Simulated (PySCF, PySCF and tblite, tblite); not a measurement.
# C7H10O: conformers and averaged spectra, part 2 of 3

PySCF and tblite. Atoms count from 0. Earlier steps stand in the parts before.

### 6 Shieldings, conformer 3: CAM-B3LYP/pcSseg-1 in dichloromethane

Job settings and geometry (Å):

```
{"job": {"xc": "CAM-B3LYP", "basis": "pcSseg-1", "solvent": "dichloromethane", "kind": "nmr", "pop": false}, "charge": 0, "multiplicity": 1}
O      3.213076    -0.352835     0.587149
C      2.641346     0.298615    -0.250111
C      1.187794     0.376282    -0.411736
C      0.334414     0.285684     0.845066
C     -1.033650     0.931544     0.758679
C     -1.914480    -0.109649     0.047053
C     -0.961525    -0.988446    -0.781169
C      0.377992    -0.869702    -0.082980
H      3.211224     0.905988    -0.982915
H      0.833818     1.009062    -1.214835
H      0.860995     0.280071     1.787553
H     -1.419528     1.168693     1.749097
H     -0.988920     1.860844     0.186990
H     -2.682571     0.355563    -0.568965
H     -2.413000    -0.727945     0.794549
H     -1.298780    -2.023617    -0.809628
H     -0.896274    -0.630572    -1.810752
H      0.939308    -1.763264     0.145301
```

Log:

```text
coarse grid: 14888 points
cycle   1  E = -347.5318738675  dE =  1.642e+00  |g| = 7.929e-01  |ddm| = 3.783e+00
cycle   2  E = -347.3824745719  dE =  1.494e-01  |g| = 1.244e+00  |ddm| = 1.713e+00
cycle   3  E = -347.6561672507  dE = -2.737e-01  |g| = 6.623e-02  |ddm| = 1.151e+00
cycle   4  E = -347.6570013380  dE = -8.341e-04  |g| = 4.271e-02  |ddm| = 8.764e-02
cycle   5  E = -347.6574339179  dE = -4.326e-04  |g| = 6.560e-03  |ddm| = 4.394e-02
cycle   6  E = -347.6574466466  dE = -1.273e-05  |g| = 2.723e-03  |ddm| = 1.044e-02
cycle   7  E = -347.6574487216  dE = -2.075e-06  |g| = 8.754e-04  |ddm| = 5.028e-03
final grid: 143384 points
cycle   8  E = -347.7367366506  dE = -4.164e-05  |g| = 4.630e-03  |ddm| = 2.288e-02
cycle   9  E = -347.7367359525  dE =  6.982e-07  |g| = 5.364e-03  |ddm| = 8.138e-03
cycle  10  E = -347.7367419283  dE = -5.976e-06  |g| = 8.539e-04  |ddm| = 4.448e-03
cycle  11  E = -347.7367420475  dE = -1.192e-07  |g| = 2.887e-04  |ddm| = 7.782e-04
cycle  12  E = -347.7367420637  dE = -1.627e-08  |g| = 6.796e-05  |ddm| = 3.560e-04
cycle  13  E = -347.7367420649  dE = -1.171e-09  |g| = 1.625e-05  |ddm| = 8.863e-05
cycle  14  E = -347.7367420650  dE = -1.111e-10  |g| = 6.547e-06  |ddm| = 3.855e-05
converged SCF energy = -347.7367420650

GIAO shielding tensors (ppm)
atom      isotropic    diamagn.    paramagn.     s11        s22        s33       span
  0 O     -276.898     404.379    -681.277   -856.480   -373.507    399.292   1255.772
  1 C      -31.056     243.922    -274.978   -128.646    -64.428     99.905    228.551
  2 C      134.694     257.131    -122.437     97.835    120.327    185.921     88.085
  3 C      143.920     251.650    -107.730    106.459    139.118    186.183     79.723
  4 C      151.645     246.080     -94.435    126.274    152.019    176.641     50.367
  5 C      150.563     245.738     -95.175    107.399    166.592    177.699     70.300
  6 C      151.685     246.079     -94.393    126.316    152.108    176.631     50.315
  7 C      143.825     251.650    -107.825    106.406    138.888    186.180     79.774
  8 H       21.460      26.283      -4.823     18.491     19.259     26.629      8.138
  9 H       30.240      33.984      -3.744     25.055     30.055     35.610     10.556
 10 H       29.645      33.164      -3.519     23.594     27.532     37.809     14.214
 11 H       29.544      29.888      -0.344     24.761     27.259     36.613     11.853
 12 H       30.187      30.385      -0.199     25.034     28.618     36.909     11.875
 13 H       30.012      28.991       1.021     25.009     27.248     37.780     12.771
 14 H       29.669      29.848      -0.179     24.163     28.240     36.603     12.440
 15 H       29.544      29.888      -0.344     24.759     27.259     36.614     11.855
 16 H       30.183      30.381      -0.198     25.033     28.609     36.907     11.874
 17 H       29.650      33.171      -3.521     23.596     27.545     37.810     14.214
```

It took 34 s on 1 thread of Arm Neoverse V1, shared host; peak memory 1.1 GiB.

Key values: HOMO -8.75 eV, LUMO 0.57 eV; dipole 3.83 D.

### 7 Shieldings, conformer 4: CAM-B3LYP/pcSseg-1 in dichloromethane

Job settings and geometry (Å):

```
{"job": {"xc": "CAM-B3LYP", "basis": "pcSseg-1", "solvent": "dichloromethane", "kind": "nmr", "pop": false}, "charge": 0, "multiplicity": 1}
O      3.427553     0.172044    -1.422917
C      2.626190    -0.175306    -0.595082
C      1.189599     0.102034    -0.635986
C      0.452377     0.336706     0.669839
C     -0.798145     1.188896     0.567466
C     -1.892799     0.223573     0.082458
C     -1.169054    -0.911015    -0.662260
C      0.229029    -0.930316    -0.074287
H      2.942973    -0.757444     0.296390
H      0.868711     0.668209    -1.502134
H      1.033848     0.378414     1.578914
H     -1.054800     1.629213     1.529951
H     -0.653530     2.003490    -0.144357
H     -2.628492     0.721982    -0.546463
H     -2.414860    -0.190054     0.946366
H     -1.670748    -1.866469    -0.514670
H     -1.135089    -0.713915    -1.735206
H      0.638479    -1.873725     0.255333
```

Log:

```text
coarse grid: 14888 points
cycle   1  E = -347.5305783363  dE =  1.643e+00  |g| = 7.947e-01  |ddm| = 3.778e+00
cycle   2  E = -347.3807373617  dE =  1.498e-01  |g| = 1.247e+00  |ddm| = 1.682e+00
cycle   3  E = -347.6553289453  dE = -2.746e-01  |g| = 6.718e-02  |ddm| = 1.128e+00
cycle   4  E = -347.6561921645  dE = -8.632e-04  |g| = 4.359e-02  |ddm| = 9.136e-02
cycle   5  E = -347.6566441586  dE = -4.520e-04  |g| = 6.794e-03  |ddm| = 4.652e-02
cycle   6  E = -347.6566576369  dE = -1.348e-05  |g| = 2.758e-03  |ddm| = 1.046e-02
cycle   7  E = -347.6566597747  dE = -2.138e-06  |g| = 8.932e-04  |ddm| = 5.110e-03
final grid: 143384 points
cycle   8  E = -347.7361975611  dE = -4.219e-05  |g| = 4.761e-03  |ddm| = 2.606e-02
cycle   9  E = -347.7361962453  dE =  1.316e-06  |g| = 5.798e-03  |ddm| = 8.896e-03
cycle  10  E = -347.7362030610  dE = -6.816e-06  |g| = 8.791e-04  |ddm| = 4.720e-03
cycle  11  E = -347.7362031912  dE = -1.302e-07  |g| = 2.741e-04  |ddm| = 7.730e-04
cycle  12  E = -347.7362032063  dE = -1.511e-08  |g| = 6.724e-05  |ddm| = 3.549e-04
cycle  13  E = -347.7362032075  dE = -1.135e-09  |g| = 1.705e-05  |ddm| = 8.766e-05
cycle  14  E = -347.7362032076  dE = -1.069e-10  |g| = 6.397e-06  |ddm| = 3.380e-05
converged SCF energy = -347.7362032076

GIAO shielding tensors (ppm)
atom      isotropic    diamagn.    paramagn.     s11        s22        s33       span
  0 O     -286.074     397.364    -683.438   -822.731   -390.136    354.645   1177.377
  1 C      -28.405     246.742    -275.148   -126.661    -40.091     81.536    208.197
  2 C      132.190     254.891    -122.701     79.842    114.456    202.273    122.432
  3 C      152.750     251.295     -98.546    108.751    155.828    193.670     84.919
  4 C      152.353     245.646     -93.294    126.642    153.723    176.693     50.050
  5 C      149.682     245.594     -95.912    105.277    166.464    177.305     72.029
  6 C      152.411     245.811     -93.400    126.679    153.894    176.661     49.982
  7 C      152.710     251.853     -99.143    108.730    155.737    193.662     84.933
  8 H       23.007      28.026      -5.020     19.307     20.369     29.343     10.036
  9 H       30.808      33.618      -2.810     24.747     32.106     35.571     10.824
 10 H       29.588      32.554      -2.966     23.333     26.648     38.783     15.450
 11 H       29.514      29.774      -0.260     24.739     27.162     36.641     11.902
 12 H       30.228      30.218       0.010     24.954     28.676     37.055     12.101
 13 H       29.972      28.846       1.126     24.955     27.199     37.761     12.806
 14 H       29.590      29.772      -0.182     24.045     28.287     36.439     12.394
 15 H       29.510      29.691      -0.181     24.733     27.159     36.639     11.905
 16 H       30.221      30.109       0.111     24.955     28.655     37.052     12.098
 17 H       29.591      32.593      -3.001     23.332     26.653     38.789     15.457
```

Wall time 34 s (1 thread of Arm Neoverse V1, shared host); peak memory 1.1 GiB.

In short: HOMO -8.74 eV, LUMO 0.70 eV; dipole 4.59 D.

### 8 Couplings, conformer 1: B3LYP/6-31G*+pcJ-1

Job settings and geometry (Å):

```
{"job": {"xc": "B3LYP", "basis": {"default": "6-31G*", "H": "pcJ-1"}, "nuclei": ["H", "F", "P", "Si", "B"], "kind": "j"}, "charge": 0, "multiplicity": 1}
O      3.189802    -0.158069    -1.804218
C      2.509163     0.173070    -0.868374
C      1.071154    -0.064630    -0.739727
C      0.234774     0.967770    -0.003162
C     -1.228750     1.022490    -0.378353
C     -1.706527    -0.436254    -0.309892
C     -0.773484    -1.136655     0.690149
C      0.509948    -0.338742     0.645420
H      2.954182     0.705682    -0.001125
H      0.632497    -0.577861    -1.584654
H      0.716353     1.883968     0.306427
H     -1.755957     1.636531     0.354599
H     -1.392294     1.457772    -1.364393
H     -1.622155    -0.903594    -1.290619
H     -2.748963    -0.504536    -0.003537
H     -1.183290    -1.087067     1.701025
H     -0.622089    -2.186377     0.437584
H      1.206874    -0.447179     1.463720
```

Log:

```text
coarse grid: 14888 points
cycle   1  E = -347.8670469517  dE =  1.324e+00  |g| = 8.527e-01  |ddm| = 3.754e+00
cycle   2  E = -347.3233369819  dE =  5.437e-01  |g| = 1.829e+00  |ddm| = 2.787e+00
cycle   3  E = -348.0142563339  dE = -6.909e-01  |g| = 2.192e-01  |ddm| = 2.217e+00
cycle   4  E = -348.0244799416  dE = -1.022e-02  |g| = 9.908e-02  |ddm| = 3.340e-01
cycle   5  E = -348.0267374572  dE = -2.258e-03  |g| = 1.996e-02  |ddm| = 1.186e-01
cycle   6  E = -348.0268264510  dE = -8.899e-05  |g| = 5.933e-03  |ddm| = 2.421e-02
cycle   7  E = -348.0268346702  dE = -8.219e-06  |g| = 1.681e-03  |ddm| = 7.607e-03
final grid: 143384 points
cycle   8  E = -347.9625717657  dE = -5.399e-05  |g| = 8.710e-03  |ddm| = 3.633e-02
cycle   9  E = -347.9625402854  dE =  3.148e-05  |g| = 1.485e-02  |ddm| = 2.192e-02
cycle  10  E = -347.9625891924  dE = -4.891e-05  |g| = 2.836e-03  |ddm| = 1.525e-02
cycle  11  E = -347.9625908173  dE = -1.625e-06  |g| = 3.394e-04  |ddm| = 2.669e-03
cycle  12  E = -347.9625908391  dE = -2.175e-08  |g| = 1.307e-04  |ddm| = 4.757e-04
cycle  13  E = -347.9625908430  dE = -3.973e-09  |g| = 3.341e-05  |ddm| = 1.483e-04
cycle  14  E = -347.9625908433  dE = -2.578e-10  |g| = 1.053e-05  |ddm| = 3.735e-05
converged SCF energy = -347.9625908433

Indirect spin-spin couplings (Hz)
  i      j    bonds     total        FC       PSO       DSO        SD
  8 H    9 H    3      6.419     7.426     1.703    -2.711         -
  8 H   10 H    4      0.370    -0.202    -1.017     1.589         -
  8 H   11 H    5     -0.211    -0.011     0.594    -0.794         -
  8 H   12 H    5     -0.242    -0.012     0.603    -0.833         -
  8 H   13 H    6     -0.180     0.100     0.732    -1.012         -
  8 H   15 H    5     -0.207    -0.005     0.597    -0.799         -
  8 H   16 H    5     -0.245    -0.012     0.608    -0.840         -
  8 H   17 H    4      0.364    -0.201    -1.002     1.567         -
  9 H   10 H    3      2.396     3.107     1.686    -2.397         -
  9 H   11 H    4     -1.047    -0.545     1.158    -1.660         -
  9 H   13 H    5      0.875    -0.011    -2.007     2.893         -
  9 H   14 H    5     -0.426    -0.116     0.785    -1.094         -
  9 H   15 H    4     -1.036    -0.535     1.157    -1.658         -
  9 H   17 H    3      2.370     3.080     1.684    -2.394         -
 10 H   11 H    3      5.156     5.141     0.061    -0.045         -
 10 H   12 H    3      0.254     0.552     0.665    -0.962         -
 10 H   13 H    4     -0.974    -0.394     1.301    -1.880         -
 10 H   14 H    4     -0.307     0.215     1.237    -1.759         -
 10 H   15 H    4     -0.729    -0.343     0.810    -1.197         -
 10 H   16 H    4     -0.734    -0.114     1.449    -2.069         -
 10 H   17 H    3      7.043     7.122     0.343    -0.423         -
 11 H   12 H    2    -13.489   -13.179     1.846    -2.155         -
 11 H   13 H    3     10.770    11.589     1.677    -2.495         -
 11 H   14 H    3      9.919     9.792    -0.128     0.255         -
 11 H   15 H    4     -0.173    -0.185    -0.148     0.160         -
 11 H   16 H    4     -0.868    -0.293     1.307    -1.883         -
 11 H   17 H    4     -0.726    -0.340     0.806    -1.191         -
 12 H   13 H    3      9.542     9.368    -0.231     0.405         -
 12 H   14 H    3      0.321     0.720     0.873    -1.272         -
 12 H   15 H    4     -0.869    -0.294     1.307    -1.882         -
 12 H   16 H    4     -0.813    -0.326     1.184    -1.672         -
 12 H   17 H    4     -0.732    -0.112     1.449    -2.069         -
 13 H   14 H    2    -14.311   -14.013     1.809    -2.108         -
 13 H   15 H    3     10.736    11.554     1.675    -2.493         -
 13 H   16 H    3      9.567     9.391    -0.233     0.408         -
 13 H   17 H    4     -0.972    -0.392     1.302    -1.882         -
 14 H   15 H    3      9.919     9.791    -0.129     0.257         -
 14 H   16 H    3      0.324     0.725     0.874    -1.275         -
 14 H   17 H    4     -0.309     0.213     1.236    -1.758         -
 15 H   16 H    2    -13.492   -13.183     1.845    -2.155         -
 15 H   17 H    3      5.170     5.154     0.061    -0.046         -
 16 H   17 H    3      0.250     0.548     0.666    -0.965         -
```

Wall time 34 s (1 thread of Arm Neoverse V1, shared host); peak memory 1.1 GiB.

Key values: HOMO -6.66 eV, LUMO -0.38 eV; dipole 3.59 D.

### 9 Couplings, conformer 2: B3LYP/6-31G*+pcJ-1

Job settings and geometry (Å):

```
{"job": {"xc": "B3LYP", "basis": {"default": "6-31G*", "H": "pcJ-1"}, "nuclei": ["H", "F", "P", "Si", "B"], "kind": "j"}, "charge": 0, "multiplicity": 1}
O      3.099186    -0.763422    -0.677234
C      2.554114    -0.416886     0.340395
C      1.129094    -0.107601     0.474039
C      0.165982    -0.900846    -0.399796
C     -1.253023    -1.012745     0.105477
C     -1.664661     0.429360     0.441608
C     -0.795986     1.331767    -0.449019
C      0.442002     0.514911    -0.734648
H      3.130840    -0.307255     1.281855
H      0.805271     0.188891     1.460861
H      0.586333    -1.716697    -0.968985
H     -1.877694    -1.416169    -0.693770
H     -1.340851    -1.672838     0.969064
H     -1.467844     0.639630     1.493055
H     -2.726688     0.595438     0.268605
H     -1.301016     1.542828    -1.393563
H     -0.569726     2.283227     0.033445
H      1.075907     0.794724    -1.563046
```

Log:

```text
coarse grid: 14888 points
cycle   1  E = -347.8707598465  dE =  1.322e+00  |g| = 8.485e-01  |ddm| = 3.754e+00
cycle   2  E = -347.3345286590  dE =  5.362e-01  |g| = 1.817e+00  |ddm| = 2.743e+00
cycle   3  E = -348.0167790313  dE = -6.823e-01  |g| = 2.136e-01  |ddm| = 2.155e+00
cycle   4  E = -348.0264203086  dE = -9.641e-03  |g| = 9.584e-02  |ddm| = 3.131e-01
cycle   5  E = -348.0285254135  dE = -2.105e-03  |g| = 1.885e-02  |ddm| = 1.124e-01
cycle   6  E = -348.0286025459  dE = -7.713e-05  |g| = 6.718e-03  |ddm| = 2.358e-02
cycle   7  E = -348.0286132929  dE = -1.075e-05  |g| = 1.432e-03  |ddm| = 7.227e-03
cycle   8  E = -348.0286136961  dE = -4.031e-07  |g| = 5.570e-04  |ddm| = 1.927e-03
final grid: 143384 points
cycle   9  E = -347.9637594220  dE = -5.207e-05  |g| = 7.868e-03  |ddm| = 3.446e-02
cycle  10  E = -347.9637389325  dE =  2.049e-05  |g| = 1.232e-02  |ddm| = 1.936e-02
cycle  11  E = -347.9637743811  dE = -3.545e-05  |g| = 2.412e-03  |ddm| = 1.313e-02
cycle  12  E = -347.9637755141  dE = -1.133e-06  |g| = 4.332e-04  |ddm| = 2.387e-03
cycle  13  E = -347.9637755485  dE = -3.450e-08  |g| = 1.508e-04  |ddm| = 5.033e-04
cycle  14  E = -347.9637755540  dE = -5.468e-09  |g| = 2.930e-05  |ddm| = 1.585e-04
cycle  15  E = -347.9637755542  dE = -1.928e-10  |g| = 9.291e-06  |ddm| = 3.599e-05
converged SCF energy = -347.9637755542

Indirect spin-spin couplings (Hz)
  i      j    bonds     total        FC       PSO       DSO        SD
  8 H    9 H    3      2.464     2.302    -0.263     0.425         -
  8 H   10 H    4     -0.305     0.192     0.876    -1.373         -
  8 H   11 H    5      0.201     0.557     0.887    -1.242         -
  8 H   14 H    6     -0.320    -0.025     0.759    -1.054         -
  8 H   15 H    5      0.202     0.557     0.887    -1.242         -
  8 H   17 H    4     -0.305     0.192     0.877    -1.375         -
  9 H   10 H    3      2.257     2.964     1.684    -2.391         -
  9 H   11 H    4     -1.090    -0.579     1.167    -1.678         -
  9 H   13 H    5      0.864     0.014    -1.941     2.791         -
  9 H   14 H    5     -0.440    -0.121     0.799    -1.118         -
  9 H   15 H    4     -1.090    -0.579     1.167    -1.678         -
  9 H   17 H    3      2.258     2.965     1.684    -2.391         -
 10 H   11 H    3      4.939     4.918     0.054    -0.034         -
 10 H   12 H    3      0.240     0.529     0.648    -0.937         -
 10 H   13 H    4     -0.966    -0.394     1.284    -1.856         -
 10 H   14 H    4     -0.214     0.302     1.222    -1.738         -
 10 H   15 H    4     -0.806    -0.425     0.791    -1.172         -
 10 H   16 H    4     -0.912    -0.293     1.431    -2.050         -
 10 H   17 H    3      6.881     6.921     0.228    -0.268         -
 11 H   12 H    2    -13.610   -13.306     1.841    -2.145         -
 11 H   13 H    3     10.757    11.575     1.671    -2.489         -
 11 H   14 H    3      9.965     9.836    -0.135     0.265         -
 11 H   15 H    4     -0.167    -0.180    -0.149     0.161         -
 11 H   16 H    4     -0.831    -0.255     1.304    -1.880         -
 11 H   17 H    4     -0.806    -0.425     0.791    -1.172         -
 12 H   13 H    3      9.550     9.376    -0.229     0.403         -
 12 H   14 H    3      0.321     0.722     0.875    -1.277         -
 12 H   15 H    4     -0.831    -0.255     1.304    -1.880         -
 12 H   16 H    4     -0.820    -0.333     1.180    -1.668         -
 12 H   17 H    4     -0.912    -0.294     1.431    -2.050         -
 13 H   14 H    2    -14.259   -13.964     1.808    -2.103         -
 13 H   15 H    3     10.753    11.571     1.671    -2.489         -
 13 H   16 H    3      9.547     9.373    -0.229     0.403         -
 13 H   17 H    4     -0.966    -0.394     1.284    -1.856         -
 14 H   15 H    3      9.964     9.834    -0.135     0.265         -
 14 H   16 H    3      0.320     0.722     0.875    -1.277         -
 14 H   17 H    4     -0.214     0.302     1.222    -1.738         -
 15 H   16 H    2    -13.604   -13.300     1.841    -2.146         -
 15 H   17 H    3      4.938     4.917     0.055    -0.034         -
 16 H   17 H    3      0.240     0.529     0.648    -0.937         -
```

Run time: 34 s. Hardware: 1 thread of Arm Neoverse V1, shared host; peak memory 1.1 GiB.

In short: HOMO -6.71 eV, LUMO -0.47 eV; dipole 2.95 D.

(Part 2 of 3 ends here.)
